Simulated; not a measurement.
Write a Python script for the Python package of the program (0.2.0) that makes vertical energies of changing the electron count of C₂H₇BN₂, SMILES C[BH-]([NH3+])C#N. Level of theory (for the species named): B3LYP, def2-SVPD basis, multiplicity 1.

```yaml
atoms:
  - { symbol: C, position_ang: [-1.1794, -0.7422, -0.0893] }
  - { symbol: B, position_ang: [0.2590, -0.0943, -0.3928] }
  - { symbol: N, position_ang: [0.3558, 1.3107, 0.2295] }
  - { symbol: C, position_ang: [1.3757, -1.0058, 0.1785] }
  - { symbol: N, position_ang: [2.2091, -1.6859, 0.6050] }
  - { symbol: H, position_ang: [-1.3362, -0.8339, 1.0062] }
  - { symbol: H, position_ang: [-1.9769, -0.0994, -0.5168] }
  - { symbol: H, position_ang: [-1.2458, -1.7489, -0.5527] }
  - { symbol: H, position_ang: [0.4030, -0.0119, -1.5741] }
  - { symbol: H, position_ang: [1.2897, 1.7281, 0.0139] }
  - { symbol: H, position_ang: [-0.3868, 1.9255, -0.1741] }
  - { symbol: H, position_ang: [0.2329, 1.2581, 1.2666] }
```

`ip_c2h7bn2.py`
```python
"""Vertical ionisation energy and electron affinity of C2H7BN2."""

import logging
import sys

import dft as az

logging.basicConfig(stream=sys.stdout, format="%(levelname)s:%(name)s:%(message)s")
logger = logging.getLogger("run")
logger.setLevel(logging.INFO)


def total_energy(molecule, charge=0, unpaired=0):
    calc = molecule.calculation().basis(gaussian="def2-SVPD").functional("b3lyp")
    if charge:
        calc = calc.charge(charge)
    if unpaired:
        calc = calc.spin("collinear", total=unpaired)
    report = calc.run(threads=1).report
    if report["published_state_doubts"]:
        print("  doubts:", report["published_state_doubts"])
    return report["free_energy_ev"]


def main() -> None:
    geometry_ang = [
        ("C", (-1.1794, -0.7422, -0.0893)),
        ("B", (0.259, -0.0943, -0.3928)),
        ("N", (0.3558, 1.3107, 0.2295)),
        ("C", (1.3757, -1.0058, 0.1785)),
        ("N", (2.2091, -1.6859, 0.605)),
        ("H", (-1.3362, -0.8339, 1.0062)),
        ("H", (-1.9769, -0.0994, -0.5168)),
        ("H", (-1.2458, -1.7489, -0.5527)),
        ("H", (0.403, -0.0119, -1.5741)),
        ("H", (1.2897, 1.7281, 0.0139)),
        ("H", (-0.3868, 1.9255, -0.1741)),
        ("H", (0.2329, 1.2581, 1.2666)),
    ]
    molecule = az.Crystal.molecule()
    for symbol, xyz in geometry_ang:
        molecule = molecule.atom(symbol, xyz)

    # total-energy differences at one geometry
    parent = total_energy(molecule, 0, 0)
    cation = total_energy(molecule, 1, 1)
    logger.info(f"E(N)   = {parent:.5f} eV")
    logger.info(f"E(N-1) = {cation:.5f} eV  (1 unpaired)")
    logger.info(f"vertical ionisation energy {cation - parent:.3f} eV")
    anion = total_energy(molecule, -1, 1)
    logger.info(f"E(N+1) = {anion:.5f} eV  (1 unpaired)")
    logger.info(f"vertical electron affinity {parent - anion:.3f} eV" + ("" if anion < parent else " (unbound in this basis)"))
    logger.info(f"fundamental gap IP - EA = {cation + anion - 2 * parent:.3f} eV")


if __name__ == "__main__":
    main()
```

```console
$ python ip_c2h7bn2.py
INFO:run:E(N)   = -5841.27187 eV
INFO:run:E(N-1) = -5831.34522 eV  (1 unpaired)
INFO:run:vertical ionisation energy 9.927 eV
INFO:run:E(N+1) = -5840.95972 eV  (1 unpaired)
INFO:run:vertical electron affinity -0.312 eV (unbound in this basis)
INFO:run:fundamental gap IP - EA = 10.239 eV
```

At this unrelaxed geometry removing an electron costs 9.93 eV and an added one is unbound in this basis (by 0.31 eV).

What to keep in mind:
- Total energies depend on the basis set; only differences at equal settings carry meaning.
- The geometry is a force-field or estimated start, not a minimum of this method, and the basis set is short of its limit. All parts are taken at fixed geometry, without zero-point energy. At an unrelaxed start these energies can be a whole eV from those at the minimum, and a small affinity can change sign.
- b3lyp holds the VWN-RPA fit, as in Gaussian; the form of ORCA and Turbomole is b3lyp5.
- A negative electron affinity means that the anion is unbound here; its size hangs on the basis and tends to about zero as the basis grows, and so does its part in any gap built on it.
- Timing: 39 s on 1 thread of Arm Neoverse V1, with other jobs on the host, peak memory 0.46 GiB.
